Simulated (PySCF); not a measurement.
# C2H4I2 (1,2-diiodoethane) at 5 levels

Aim: a comparison of 5 runs (HF/STO-3G, HF/3-21G, B2PLYP/def2-SVP, wB97M-V/def2-SVP, SCS-MP2/def2-SVP) of C2H4I2 (1,2-diiodoethane). The job is set up through a Python script.

The calculation is run with PySCF 2.14.0.

6 further runs of the same task are left out: 2 that didn't finish, 4 set aside as unsound or not needed.

**1. Starting point**

C2H4I2 has 8 atoms, charge 0, and is taken as a singlet. SMILES: `ICCI`. The shape is that of a GFN2-xTB optimisation. This is one conformer, not always the lowest.

Bond lengths: I1–C2 2.165 Å, C2–C3 1.502 Å, C3–I4 2.165 Å, C2–H5 1.088 Å, C2–H6 1.088 Å, C3–H7 1.088 Å, C3–H8 1.088 Å. Some angles: I1–C2–C3 109.9°, C2–C3–I4 109.9°, I1–C2–H5 106.5°, I1–C2–H6 106.5°, C3–C2–H5 112.0°, C3–C2–H6 112.0°, C2–C3–H7 112.0°, C2–C3–H8 112.0°, I4–C3–H7 106.5°, I4–C3–H8 106.5°.

**2. A single-point energy at HF/STO-3G (run 1)**

Contents of mol.xyz:

```xyz
8
C2H4I2
I     -1.450670     1.727500    -1.126560
C      0.238440     0.559460    -0.440460
C     -0.238550    -0.560050     0.439550
I      1.450640    -1.724190     1.130200
H      0.742610     0.191390    -1.330970
H      0.892600     1.246160     0.091860
H     -0.744010    -0.192260     1.329560
H     -0.891050    -1.248000    -0.093190
```

Contents of calc.py:

```python
from pyscf import gto

mol = gto.M(
    atom='mol.xyz',
    basis='sto-3g',
    spin=0,
    charge=0,
    max_memory=1860,
    verbose=3,
)

mf = mol.RHF()
mf.conv_tol = 1e-10
mf.kernel()
if not mf.converged:
    mf = mf.newton().run(mf.mo_coeff, mf.mo_occ)

e_tot = mf.e_tot
print('E(%s) = %.9f' % ('HF', e_tot))
```

The run is started by

```console
$ OMP_NUM_THREADS=1 python calc.py
```

What it wrote:

```text
converged SCF energy = -13778.5294886184
E(HF) = -13778.529488618
```

Wall time 1.3 s (1 thread of Arm Neoverse V2, shared host); peak memory 0.14 GiB.

**3. A single-point energy at HF/3-21G (run 2)**

Contents of calc.py:

```python
from pyscf import gto

mol = gto.Mole()
mol.atom = '''
I     -1.450670     1.727500    -1.126560
C      0.238440     0.559460    -0.440460
C     -0.238550    -0.560050     0.439550
I      1.450640    -1.724190     1.130200
H      0.742610     0.191390    -1.330970
H      0.892600     1.246160     0.091860
H     -0.744010    -0.192260     1.329560
H     -0.891050    -1.248000    -0.093190
'''
mol.basis = '3-21g'
mol.spin = 0
mol.verbose = 3
mol.max_memory = 1860
mol.charge = 0
mol.build()

calc0 = mol.RHF()
calc0.conv_tol = 1e-10
calc0.kernel()
if not calc0.converged:
    calc0 = calc0.newton().run(calc0.mo_coeff, calc0.mo_occ)

e_final = calc0.e_tot
print(f'total energy: {e_final:.8f} hartree')
```

The run is started by

```console
$ OMP_NUM_THREADS=1 python calc.py
```

What it wrote:

```text
converged SCF energy = -13852.2474646721
total energy: -13852.24746467 hartree
```

It took 1.6 s on 1 thread of Arm Neoverse V2, shared host; peak memory 0.18 GiB.

Run 3 isn't shown in full; the table further down has it.

**4. The energy at wB97M-V/def2-SVP (core potential) (run 4)**

Contents of calc.py:

```python
from pyscf import gto, dft

system = gto.M(
    atom='''
I     -2.741369     3.264502    -2.128890
C      0.450586     1.057226    -0.832349
C     -0.450794    -1.058341     0.830629
I      2.741312    -3.258247     2.135768
H      1.403330     0.361675    -2.515169
H      1.686770     2.354901     0.173590
H     -1.405975    -0.363319     2.512504
H     -1.683840    -2.358378    -0.176104
''',
    max_memory=1860,
    verbose=3,
    unit='bohr',
    spin=0,
    basis='def2-svp',
    ecp={'I': 'def2-svp'},
)

mf = dft.RKS(system, xc='wb97m-v')
mf.nlcgrids.level = 1
mf.conv_tol = 1e-10
mf.grids.level = 5
mf.kernel()
if not mf.converged:
    mf = mf.newton().run(mf.mo_coeff, mf.mo_occ)

e_final = mf.e_tot
print('Final energy', e_final)
```

The run is started by

```console
$ OMP_NUM_THREADS=1 python calc.py
```

What it wrote:

```text
converged SCF energy = -673.874415446068
Final energy -673.8744154460676
```

Wall time 1.8 min (1 thread of Arm Neoverse V2, shared host); peak memory 0.58 GiB.

**5. The energy at SCS-MP2/def2-SVP (core potential) (run 5)**

Contents of run.py:

```python
from pyscf import gto, scf, mp

mol = gto.Mole()
mol.atom = [
    ('I', (-1.450670, 1.727500, -1.126560)),
    ('C', (0.238440, 0.559460, -0.440460)),
    ('C', (-0.238550, -0.560050, 0.439550)),
    ('I', (1.450640, -1.724190, 1.130200)),
    ('H', (0.742610, 0.191390, -1.330970)),
    ('H', (0.892600, 1.246160, 0.091860)),
    ('H', (-0.744010, -0.192260, 1.329560)),
    ('H', (-0.891050, -1.248000, -0.093190)),
]
mol.max_memory = 1860
mol.verbose = 3
mol.basis = 'def2-svp'
mol.charge = 0
mol.ecp = {'I': 'def2-svp'}
mol.build()

mf = scf.RHF(mol)
mf.conv_tol = 1e-10
mf.kernel()
if not mf.converged:
    mf = mf.newton().run(mf.mo_coeff, mf.mo_occ)

pt = mp.MP2(mf, frozen=10).run()
e_final = mf.e_tot + 1.2 * pt.e_corr_os + pt.e_corr_ss / 3
print('E = %.10f Eh' % e_final)
```

The run is started by

```console
$ OMP_NUM_THREADS=1 python run.py
```

What it wrote:

```text
converged SCF energy = -671.306047369429
E(RMP2) = -671.833014325662  E_corr = -0.526966956233325
E(SCS-RMP2) = -671.816712026898  E_corr = -0.510664657469382
E = -671.8167120269 Eh
```

Wall time 3 s (1 thread of Arm Neoverse V2, shared host); peak memory 0.29 GiB.

**6. The series**

| run | level | core potential | frozen core orbitals | energy (Eh) | dipole moment (D) of the reference | HOMO energy (eV) | LUMO energy (eV) | wall time |
| --- | --- | --- | --- | --- | --- | --- | --- | --- |
| 1 | HF/STO-3G | – | – | -13778.529489 | 0.01 | -7.55 | 6.59 | 1.3 s |
| 2 | HF/3-21G | – | – | -13852.247465 | 0.00 | -9.83 | 2.37 | 1.6 s |
| 3 | B2PLYP/def2-SVP (core potential) | def2-svp | 10 | -673.300940 | 0.00 | -8.32 | -0.08 | 25 s |
| 4 | wB97M-V/def2-SVP (core potential) | def2-svp | – | -673.874415 | 0.00 | -9.56 | 0.59 | 1.8 min |
| 5 | SCS-MP2/def2-SVP (core potential) | def2-svp | 10 | -671.816712 | 0.00 | -10.00 | 2.18 | 3 s |

**7. Results**

| quantity | value |
| --- | --- |
| run 5: total energy | -671.81671 Eh |
| run 5: dipole moment (Hartree–Fock density) | 0.00 D |
| run 5: HOMO energy (Hartree–Fock orbitals) | -10.00 eV |
| run 5: LUMO energy (Hartree–Fock orbitals) | 2.18 eV |
| run 5: HOMO–LUMO gap (Hartree–Fock orbitals) | 12.18 eV |
| run 5: correlation energy (10 core orbitals frozen) | -510.7 mEh |

What this shows: Over runs 1, 2, 3, 4 the HOMO–LUMO gap runs from 8.24 eV (B2PLYP/def2-SVP) to 14.14 eV (HF/STO-3G). The two ends differ in method and basis and core potential. A double hybrid's value is that of its SCF part. Totals of different functionals can't be ranked against each other. Some runs of one species differ in core potentials or relativity; totals across that change don't compare. In run 1 the basis is minimal, so the values are rough. In runs 1, 2 relativity is left out where basis or elements ask for it. All runs together took 2.3 min, the longest 1.8 min.
